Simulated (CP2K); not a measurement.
# SnH4 (SMILES [H][Sn]([H])([H])[H]): PM3

What is the energy change on altering one bond length of SnH4 at PM3? 

Program for the calculation: CP2K 2026.2.

3 further runs of the same task are left out: 1 that didn't finish, 2 set aside as unsound or not needed.

## Step 1: The structure to begin with

SnH4 has 5 atoms, charge 0, and is taken as a singlet. As SMILES, `[H][Sn]([H])([H])[H]`. The shape comes from GFN2-xTB, which is rough for such elements, and wasn't checked as a minimum.

Bond lengths: Sn1–H2 1.639 Å, Sn1–H3 1.638 Å, Sn1–H4 1.639 Å, Sn1–H5 1.638 Å. Angles: H2–Sn1–H3 109.3°, H2–Sn1–H4 109.5°, H2–Sn1–H5 109.5°, H3–Sn1–H4 109.4°, H3–Sn1–H5 109.5°, H4–Sn1–H5 109.5°.

## Step 2: A single-point energy at PM3

job.inp

```
&global
  project job
  run_type ENERGY
  print_level MEDIUM
&end

&force_eval
  method QS
  &dft
    ! Quickstep
    &qs
      method PM3
      eps_default 1.0E-10
      &se
        &coulomb
          cutoff [angstrom] 50
          rc_range [angstrom] 0
        &end
        &exchange
          cutoff [angstrom] 50
          rc_range [angstrom] 0
        &end
      &end
    &end
    &poisson
      periodic NONE
      poisson_solver ANALYTIC
    &end
    ! self-consistent field
    &scf
      scf_guess ATOMIC
      eps_scf 1.0E-06
      max_scf 100
      &diagonalization
        algorithm STANDARD
      &end
      &mixing
        method DIRECT_P_MIXING
        alpha 0.4
      &end
    &end
    ! extra output
    &print
      &moments
        periodic F
        reference COM
        max_moment 1
      &end
      &mo ON
        energies T
        occupation_numbers T
        ndigits 6
        &each
          qs_scf 0
        &end
        add_last NUMERIC
      &end
      &hirshfeld OFF
      &end
    &end
  &end
  ! structure
  &subsys
    ! vacuum box
    &cell
      abc 12.3 12.7 12.2
      periodic NONE
    &end
    &coord
      Sn    -0.000990    -0.000230    -0.000480
      H      0.011990    -0.018470     1.638220
      H      1.540690     0.010760    -0.554870
      H     -0.779740     1.342080    -0.527140
      H     -0.771950    -1.334140    -0.555740
    &end
    &topology
      &center_coordinates
      &end
    &end
  &end
&end
```

Launch:

```
OMP_NUM_THREADS=1 cp2k.psmp job.inp > job.out
```

Output:

```text
CP2K| version string:                                       CP2K version 2026.2
[...]
 GLOBAL| Method name                                                        CP2K
[...]
 GLOBAL| Run type                                                         ENERGY
[...]
                             - Atoms:                                          5
[...]
                             - Spherical basis functions:                      8
[...]
 Number of electrons:                                                          8
[...]
     1 P_Mix/Diag. 0.40E+00    0.0     0.86612799        -3.7199921298 -3.72E+00
[...]
    12 DIIS/Diag.  0.93E-07    0.0     0.00000027        -5.2057230248 -1.04E-05
  *** SCF run converged in    12 steps ***
  Core-core repulsion energy [eV]:                            150.38551081019591
  Core Hamiltonian energy [eV]:                              -189.02229705478570
  Two-electron integral energy [eV]:                         -206.03628246707697
  Electronic energy [eV]:                                    -292.04043828832420
  Total energy [eV]:                                         -141.65492747812826
  Atomic reference energy [eV]:                               143.34937659831459
  Heat of formation [kcal/mol]:                                39.07492808067553
[...]
 SE_DIPOLE| Moment [Debye]         -0.00078354      -0.00064323      -0.00065541
 SE_DIPOLE| Derivative [a.u.]       0.00000000       0.00000000       0.00000000
 ENERGY| Total FORCE_EVAL ( QS ) energy [hartree]             -5.205723024777294
[...]
```

Run time: 0.2 s. Hardware: 1 thread of Arm Neoverse V2, shared host.

## Step 3: The distorted shape, same level

qs.inp

```
&GLOBAL
  PROJECT_NAME qs
  RUN_TYPE ENERGY
  PRINT_LEVEL MEDIUM
&END GLOBAL
&FORCE_EVAL
  METHOD QS
  &DFT
    ! Quickstep
    &QS
      METHOD PM3
      EPS_DEFAULT 1.0E-10
      &SE
        &COULOMB
          CUTOFF [angstrom] 50
          RC_RANGE [angstrom] 0
        &END COULOMB
        &EXCHANGE
          CUTOFF [angstrom] 50
          RC_RANGE [angstrom] 0
        &END EXCHANGE
      &END SE
    &END QS
    ! isolated system
    &POISSON
      PERIODIC NONE
      POISSON_SOLVER ANALYTIC
    &END POISSON
    ! self-consistent field
    &SCF
      SCF_GUESS ATOMIC
      EPS_SCF 1.0E-06
      MAX_SCF 100
      &DIAGONALIZATION
        ALGORITHM STANDARD
      &END DIAGONALIZATION
      &MIXING
        METHOD DIRECT_P_MIXING
        ALPHA 0.4
      &END MIXING
    &END SCF
    &PRINT
      &MOMENTS
        PERIODIC F
        REFERENCE COM
        MAX_MOMENT 1
      &END MOMENTS
      &MO ON
        ENERGIES T
        OCCUPATION_NUMBERS T
        NDIGITS 6
        &EACH
          QS_SCF 0
        &END EACH
        ADD_LAST NUMERIC
      &END MO
      &HIRSHFELD OFF
      &END HIRSHFELD
    &END PRINT
  &END DFT
  &SUBSYS
    ! box in angstrom
    &CELL
      ABC 13.1 14 12.7
      PERIODIC NONE
    &END CELL
    &COORD
      Sn     0.777774    -1.342563     0.526189
      H      0.790754    -1.360803     2.164889
      H      2.319454    -1.331573    -0.028201
      H     -0.779740     1.342080    -0.527140
      H      0.006814    -2.676473    -0.029071
    &END COORD
    &TOPOLOGY
      &CENTER_COORDINATES
      &END CENTER_COORDINATES
    &END TOPOLOGY
  &END SUBSYS
&END FORCE_EVAL
```

Launch:

```
OMP_NUM_THREADS=1 cp2k.psmp -i qs.inp -o qs.out
```

Output:

```text
CP2K| version string:                                       CP2K version 2026.2
[...]
 GLOBAL| Method name                                                        CP2K
[...]
 GLOBAL| Run type                                                         ENERGY
[...]
 GENERATE| WARNING:: No connections detected for Hydrogen - Atom Nr:         4 !
 GENERATE|  Preliminary Number of Bonds generated:                             0
 GENERATE|  Achieved consistency in connectivity generation.
[...]
                             - Atoms:                                          5
[...]
                             - Spherical basis functions:                      8
[...]
 Number of electrons:                                                          8
[...]
     1 P_Mix/Diag. 0.40E+00    0.0     0.89213611        -3.7766825584 -3.78E+00
[...]
    17 DIIS/Diag.  0.93E-07    0.0     0.00000035        -5.0476175938 -1.43E-12
  *** SCF run converged in    17 steps ***
  Core-core repulsion energy [eV]:                            131.96679870650871
  Core Hamiltonian energy [eV]:                              -186.82710466157442
  Two-electron integral energy [eV]:                         -164.98470790365667
  Electronic energy [eV]:                                    -269.31945861340273
  Total energy [eV]:                                         -137.35265990689405
  Atomic reference energy [eV]:                               143.34937659831459
  Heat of formation [kcal/mol]:                               138.28758305335001
[...]
 SE_DIPOLE| Moment [Debye]          0.54086053      -0.93461001       0.36610342
 SE_DIPOLE| Derivative [a.u.]       0.00000000       0.00000000       0.00000000
 ENERGY| Total FORCE_EVAL ( QS ) energy [hartree]             -5.047617593832898
[...]
```

It took 0.2 s on 1 thread of Arm Neoverse V2, shared host.

## Step 4: Outcome

At PM3:

| quantity | value |
| --- | --- |
| first shape: total energy | -5.20572 Eh |
| first shape: dipole moment | 0.00 D |
| first shape: HOMO energy | -12.98 eV |
| first shape: heat of formation | 39.1 kcal/mol |
| distorted shape: total energy | -5.04762 Eh |
| distorted shape: dipole moment | 1.14 D |
| distorted shape: HOMO energy | -9.47 eV |
| distorted shape: heat of formation | 138.3 kcal/mol |
| energy change with the Sn1–H4 bond stretched from 1.639 to 3.278 Å | 4.302 eV |

One bond (distorted shape) is far stretched, which a spin-restricted single reference describes badly. With the Sn1–H4 bond stretched from 1.639 to 3.278 Å the energy rises by 4.30 eV (415 kJ/mol). The first shape isn't relaxed at this level, so the change isn't measured from a minimum. A restricted reference can't describe the breaking bond well at this length.
